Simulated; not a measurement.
# Ca2V: one candidate structure, part 2 of 2

Where does Ca2V go from the start given, rutile type (P4_2/mnm, No. 136)?

DFT PBE, scalar-relativistic, plane waves, PAW. Earlier steps stand in the parts before.

### Step 4. Rough relaxation on the coarse mesh

input.yaml reads:

```yaml
crystal:
  lattice:
    - [7.8806261362, 0.0, 0.0]
    - [0.0, 7.8806261362, 0.0]
    - [0.0, 0.0, 3.5624369196]
  atoms:
    - { symbol: Ca, position: [0.2691456306, 0.2691456306, 0.0], spin: 0.15 }
    - { symbol: Ca, position: [0.2308543694, 0.7691456306, 0.5], spin: 0.15 }
    - { symbol: Ca, position: [0.7308543694, 0.7308543694, 0.0], spin: 0.15 }
    - { symbol: Ca, position: [0.7691456306, 0.2308543694, 0.5], spin: 0.15 }
    - { symbol: V, position: [0.0, 0.0, 0.0], spin: 3.36 }
    - { symbol: V, position: [0.5, 0.5, 0.5], spin: 3.36 }
basis:
  ecutwfc: 420
kpoints:
  mp_grid: { grid: [2, 2, 6] }
hamiltonian:
  xc: pbe
scf:
  occupations: { method: gaussian, width: 0.1 }
  lower_state_search: "off"
output:
  forces: true
  stress: true
  eigenvalues: true
  populations: true
magnetization:
  spin_polarized: true
relax:
  adjacent_minimum: "off"
  f_tol: 0.04
  max_steps: 70
  cell: { stress_tol: 0.4 }
```

Launch:

```sh
> dft run input.yaml --threads 1 --pin off --max-ram 2560MiB --backend cpu --events-out ev --progress --plain --runs-dir out
```

The program printed, cut to the lines that bear on the results:

```text
Warning: RAYON_NUM_THREADS=1 ignored (pool sized by the plan → 1); use --threads N
[...]
Pseudopotentials: kind: paw
Pseudopotential: Ca, paw, valence charge 10, recommended cutoff 420 eV (normal), Ca.paw
Pseudopotential: V, paw, valence charge 13, recommended cutoff 420 eV (normal), V.paw
Functional definition: PBE
[...]
Crystal: 6 atoms, lattice volume = 221.243 Å³
Basis set: ecut = 420 eV, 4283 PW (Γ), exchange–correlation on 108×108×48 points (8 copies of the dense FFT grid, shifted against one another)
Bands: 44, of which v1, the nominal top of the filled ones, is band 33 counted from 1 (32 counted from 0)
Symmetry: 16 space group operations
Space group: P42/mnm (ITA 136), of the structure as read, at distance tolerance 6.0e-5 Å
Magnetic group: BNS 136.495 (UNI 1155), of the structure as read, at distance tolerance 6.0e-5 Å
k-points: 12 of 24
[...]
Starting moments: Σ|m| = 7.32 μB on 6 of 6 sites
[...]
  F+E_penalty+E_count = -13087.36504310 eV   max|allowed force component| = 1.609e-3 eV/Å   (the final SCF, on the basis selected at the relaxed cell)
  cell:  # Å, volume = 221.2040 Å³
    - [7.916814744479221, 2.5094487631206284e-34, 0.0]
    - [2.5094487631206284e-34, 7.916814744479221, 0.0]
    - [0.0, 0.0, 3.529328197292432]
  atoms:
    - { symbol: Ca, position: [0.26915848329079334, 0.26915848329079334, 0.0] }
    - { symbol: Ca, position: [0.23084151670920672, 0.7691584832907934, 0.5] }
    - { symbol: Ca, position: [0.7308415167092067, 0.7308415167092067, 0.0] }
    - { symbol: Ca, position: [0.7691584832907934, 0.23084151670920672, 0.5] }
    - { symbol: V, position: [-2.8662120077429007e-22, 2.86621200774342e-22, 0.0] }
    - { symbol: V, position: [0.5, 0.5, 0.5] }
--- Löwdin populations: 6 sites ---
  site symbol       q [e]    m [muB]
     0     Ca      9.1764    -0.0319
     1     Ca      9.1764    -0.0319
     2     Ca      9.1764    -0.0319
     3     Ca      9.1764    -0.0319
     4      V     13.4312     3.7715
     5      V     13.4312     3.7715
  spilling = 0.036848 (of n_electrons = 66.000000)
```

It took 71 s on 1 thread of Arm Neoverse V1, shared host; peak memory 0.55 GiB.

Step by step:

```
step  energy from step 1 (eV/cell)  largest force component (eV/Å)  pressure (GPa)  volume (Å³)
   1                        0.0000                          0.0192           -0.01       221.24
   2                       -0.0072                          0.0016           -0.02       221.20
   3                       -0.0072                          0.0016           -0.02       221.20
```

Step 1 is the start. Step 3 repeats the geometry before it on a plane-wave basis chosen anew for that cell, so its energy need not be comparable with the rows above.

|  | before | after | change |
| --- | --- | --- | --- |
| a (Å) | 7.881 | 7.917 | +0.5 % |
| b (Å) | 7.881 | 7.917 | +0.5 % |
| c (Å) | 3.562 | 3.529 | -0.9 % |
| volume (Å³/atom) | 36.87 | 36.87 | 0.0 % |
| shortest distance (Å) | 3.000 | 3.014 | +0.5 % |
| space group (0.01 Å) | P4_2/mnm | P4_2/mnm | same |

Forces and stress were held to the start's 16 operations: a distortion of lower symmetry was not tested.

By site:

```
atom  moment in the atom's sphere (μB)  Löwdin electrons
 Ca1                              0.12              9.18
 Ca2                              0.12              9.18
 Ca3                              0.12              9.18
 Ca4                              0.12              9.18
  V5                              3.05             13.43
  V6                              3.05             13.43
```

The Löwdin counts miss 2.43 of the 66 electrons, which the atomic orbitals do not span, so they are no charges.

### Step 5. The relaxation

input.yaml reads:

```yaml
crystal:
  lattice:
    - [7.9168147445, 0.0, 0.0]
    - [0.0, 7.9168147445, 0.0]
    - [0.0, 0.0, 3.5293281973]
  atoms:
    - { symbol: Ca, position: [0.2691584833, 0.2691584833, 0.0] }
    - { symbol: Ca, position: [0.2308415167, 0.7691584833, 0.5] }
    - { symbol: Ca, position: [0.7308415167, 0.7308415167, 0.0] }
    - { symbol: Ca, position: [0.7691584833, 0.2308415167, 0.5] }
    - { symbol: V, position: [0.0, 0.0, 0.0], spin: 3.35 }
    - { symbol: V, position: [0.5, 0.5, 0.5], spin: 3.35 }
basis:
  ecutwfc: 420
kpoints:
  mp_grid: { grid: [6, 6, 10] }
hamiltonian:
  xc: pbe
scf:
  occupations: { method: gaussian, width: 0.1 }
output:
  forces: true
  stress: true
  eigenvalues: true
  populations: true
magnetization:
  spin_polarized: true
relax:
  adjacent_minimum: "off"
  f_tol: 0.01
  max_steps: 80
  cell: { stress_tol: 0.05 }
```

Launch:

```sh
> dft run input.yaml --threads 1 --pin off --max-ram 2560MiB --backend cpu --events-out ev --progress --plain --runs-dir out
```

The program printed, cut to the lines that bear on the results:

```text
Warning: where an SCF of this run starts from atoms to list the orders of its open shells, V (sites 4, 5, from 0) starts with 3.00 μB on its 3d shell, in the place of the 3.35 μB that the deck gives it: its open shells can hold no more by Hund's first rule. To start from spheres of the [...]
Warning: RAYON_NUM_THREADS=1 ignored (pool sized by the plan → 1); use --threads N
[...]
[... 4 set-up lines as earlier in the session ...]
[...]
Crystal: 6 atoms, lattice volume = 221.204 Å³
Basis set: ecut = 420 eV, 4283 PW (Γ), exchange–correlation on 108×108×48 points (8 copies of the dense FFT grid, shifted against one another)
Bands: 44, of which v1, the nominal top of the filled ones, is band 33 counted from 1 (32 counted from 0)
[... 2 set-up lines as earlier in the session ...]
[...]
--- Band table (eV; the first three rows and the last of 120) ---
[...]
--- Relaxed structure (3 steps of the walk, 3 accepted, 1 SCFs on fresh bases) ---
  F+E_penalty+E_count = -13087.31173366 eV   max|allowed force component| = 1.883e-4 eV/Å   (the final SCF, on the basis selected at the relaxed cell)
  cell:  # Å, volume = 222.1295 Å³
    - [7.945591934757866, 1.260559361866188e-34, 0.0]
    - [1.260559361866188e-34, 7.945591934757866, 0.0]
    - [0.0, 0.0, 3.5184697485447796]
  atoms:
    - { symbol: Ca, position: [0.2690133307869797, 0.2690133307869797, 0.0] }
    - { symbol: Ca, position: [0.23098666921302027, 0.7690133307869796, 0.5] }
    - { symbol: Ca, position: [0.7309866692130202, 0.7309866692130202, 0.0] }
    - { symbol: Ca, position: [0.7690133307869796, 0.23098666921302027, 0.5] }
    - { symbol: V, position: [-1.9005532118808673e-36, 2.2824881964865285e-21, 0.0] }
    - { symbol: V, position: [0.5, 0.5, 0.5] }
--- Löwdin populations: 6 sites ---
  site symbol       q [e]    m [muB]
     0     Ca      9.1824    -0.0084
     1     Ca      9.1824    -0.0084
     2     Ca      9.1824    -0.0084
     3     Ca      9.1824    -0.0084
     4      V     13.4117     3.8350
     5      V     13.4117     3.8350
  spilling = 0.037075 (of n_electrons = 66.000000)
```

Run time: 6.9 min. Hardware: 1 thread of Arm Neoverse V1, shared host; peak memory 1 GiB.

The steps of the relaxation:

| step | E - E(step 1) (eV/cell) | largest force component (eV/Å) | pressure (GPa) | volume (Å³) |
| --- | --- | --- | --- | --- |
| 1 | 0.0000 | 0.0007 | 0.08 | 221.20 |
| 2 | -0.0008 | 0.0000 | 0.03 | 221.83 |
| 3 | -0.0009 | 0.0002 | 0.00 | 222.13 |
| 4 | -0.0010 | 0.0002 | 0.00 | 222.13 |

Step 1 is the start. Step 4 repeats the geometry before it on a plane-wave basis chosen anew for that cell, so its energy need not be comparable with the rows above.

|  | before | after | change |
| --- | --- | --- | --- |
| a (Å) | 7.917 | 7.946 | +0.4 % |
| b (Å) | 7.917 | 7.946 | +0.4 % |
| c (Å) | 3.529 | 3.518 | -0.3 % |
| volume (Å³/atom) | 36.87 | 37.02 | +0.4 % |
| shortest distance (Å) | 3.014 | 3.023 | +0.3 % |
| space group (0.01 Å) | P4_2/mnm | P4_2/mnm | same |

Forces and stress were held to the start's 16 operations: a distortion of lower symmetry was not tested.

Per atom:

```
atom  moment in the atom's sphere (μB)  Löwdin electrons
 Ca1                              0.14              9.18
 Ca2                              0.14              9.18
 Ca3                              0.14              9.18
 Ca4                              0.14              9.18
  V5                              3.09             13.41
  V6                              3.09             13.41
```

The Löwdin counts miss 2.45 of the 66 electrons, which the atomic orbitals do not span, so they are no charges.

### Step 6. A run with other settings

input.yaml reads:

```yaml
crystal:
  lattice:
    - [4.2046245, 0.0, 0.0]
    - [0.0, 4.2046245, 0.0]
    - [0.0, 0.0, 1.86189327]
  atoms:
    - { symbol: Ca, position: [0.2690133308, 0.2690133308, 0.0] }
    - { symbol: Ca, position: [0.2309866692, 0.7690133308, 0.5] }
    - { symbol: Ca, position: [0.7309866692, 0.7309866692, 0.0] }
    - { symbol: Ca, position: [0.7690133308, 0.2309866692, 0.5] }
    - { symbol: V, position: [0.0, 0.0, 0.0], spin: 3.35 }
    - { symbol: V, position: [0.5, 0.5, 0.5], spin: 3.35 }
basis:
  ecutwfc: 420
kpoints:
  mp_grid: { grid: [6, 6, 10] }
hamiltonian:
  xc: pbe
scf:
  occupations: { method: gaussian, width: 0.1 }
  max_iter: 60
output:
  forces: true
  eigenvalues: true
  stress: true
magnetization:
  spin_polarized: true
```

Launch:

```sh
> dft run input.yaml --threads 1 --pin off --max-ram 2560MiB --backend cpu --events-out ev --progress --plain --runs-dir out
```

The program printed, cut to the lines that bear on the results:

```text
Warning: where an SCF of this run starts from atoms to list the orders of its open shells, V (sites 4, 5, from 0) starts with 3.00 μB on its 3d shell, in the place of the 3.35 μB that the deck gives it: its open shells can hold no more by Hund's first rule. To start from spheres of the [...]
Warning: RAYON_NUM_THREADS=1 ignored (pool sized by the plan → 1); use --threads N
[...]
[... 4 set-up lines as earlier in the session ...]
[...]
Crystal: 6 atoms, lattice volume = 32.916 Å³
Basis set: ecut = 420 eV, 619 PW (Γ), exchange–correlation on 60×60×30 points (8 copies of the dense FFT grid, shifted against one another)
Bands: 44, of which v1, the nominal top of the filled ones, is band 33 counted from 1 (32 counted from 0)
[... 1 set-up line as earlier in the session ...]
Space group: P42/mnm (ITA 136), of the structure as read, at distance tolerance 3.2e-5 Å
Magnetic group: BNS 136.495 (UNI 1155), of the structure as read, at distance tolerance 3.2e-5 Å
k-points: 60 of 360
[...]
WARN: the starting moments were not kept: the SCF closed with an absolute magnetisation of 6.1e-7 μB, where they sum to 6.7 μB in size (2 sites). That is at most 0.1 of that sum. Measured as dr2_m measures the in/out step, that magnetisation stands 6.1e-14 eV from none, at or under the [...]
SCF converged after 13 iterations
Magnetization: 0.0000 μB (33.0000 up, 33.0000 down)
Absolute magnetization: 0.0000 μB (∫|ρ↑−ρ↓|, with the PAW one-centre terms)
Spin contamination: 0.0000 ħ² per cell (⟨S²⟩ above its minimum at these occupations)
Per-site moments (μB) at R_I (Å): [(2.3015487508329913e-8, 0.6598420203794872), (2.3015487429612114e-8, 0.6598420203794872), (2.3015487502190473e-8, 0.6598420203794872), (2.301548746819447e-8, 0.6598420203794872), (-8.458436218457736e-8, 0.6598420203794872), (-8.458436225581177e-8, [...]
Free energy (F): -12970.914243 eV
[...]
E sigma→0 (E₀):  -12970.908283 eV
Entropy (-TS):   -0.011920 eV (-1.987 meV/atom)
Fermi energy:    42.190702 eV
[...]
--- Forces (eV/Å), atoms counted from 1 ---
  atom   1  Ca    -4.18204900    -4.18204900     0.00000000
  atom   2  Ca     4.18204900    -4.18204900     0.00000000
  atom   3  Ca     4.18204900     4.18204900     0.00000000
  atom   4  Ca    -4.18204900     4.18204900     0.00000000
  atom   5  V      0.00000000     0.00000000     0.00000000
  atom   6  V     -0.00000000     0.00000000     0.00000000
[...]
--- Stress (GPa, compression-positive) ---
     1171.308720       0.000000       0.000000
        0.000000    1171.308720       0.000000
        0.000000       0.000000    1244.194538
  P = ⅓ Tr σ = 1195.6040 GPa (11956.040 kbar)
--- Band table (eV; the first three rows and the last of 120) ---
[...]
```

It took 33 s on 1 thread of Arm Neoverse V1, shared host; peak memory 0.45 GiB.

### Step 7. Can this result be trusted?

The run converged and reported no error, with warnings (given moment on shells, seeded moment not kept). It gives a pressure of 1196 GPa and a largest force of 5.9 eV/Å, far from the sound run.

Lengths in ångström are taken as bohr, or scaled as if they were, so every distance is 0.53 of its value. The shortest distance in the input is 1.60 Å, between atoms 1 (Ca) and 5 (V).

What to do: remove the wrong conversion.

```
    run     ending   energy change  pressure (GPa)  gap (eV)  abs. moment (μB)  force (eV/Å)  cycles     time
 step 5  converged               0             0.0      0.00              8.93          0.00       -  6.9 min
altered  converged  +19.40 eV/atom          1195.6      0.00              0.00          5.91      13     33 s
```

Changing the structure moves the energy by +19.40 eV/atom, and the pressure goes from 0.0 to 1195.6 GPa, the absolute moment goes from 8.93 to 0.00 μB and the largest force goes from 0.00 to 5.91 eV/Å.

### Step 8. Results

What follows sums up all 2 parts. Changes of volume or cell count from the first structure of part 1.

Formation energies count from the elements, computed with the same settings in runs not shown here.

| quantity | value |
| --- | --- |
| cell | a = 7.946 Å, b = 7.946 Å, c = 3.518 Å, α = 90.00°, β = 90.00°, γ = 90.00° |
| space group | P4_2/mnm (No. 136) |
| volume | 37.02 Å³/atom |
| gap on the mesh | none (metal) |
| formation energy from the elements | +0.828 eV/atom |
| largest moment | 3.09 μB |

In words: The space group stayed P4_2/mnm, and from the first guess the volume went from 24.57 to 37.02 Å³/atom. The formation energy of +0.83 eV/atom is positive, so the elements lie lower than this structure; another structure of the compound can lie lower.
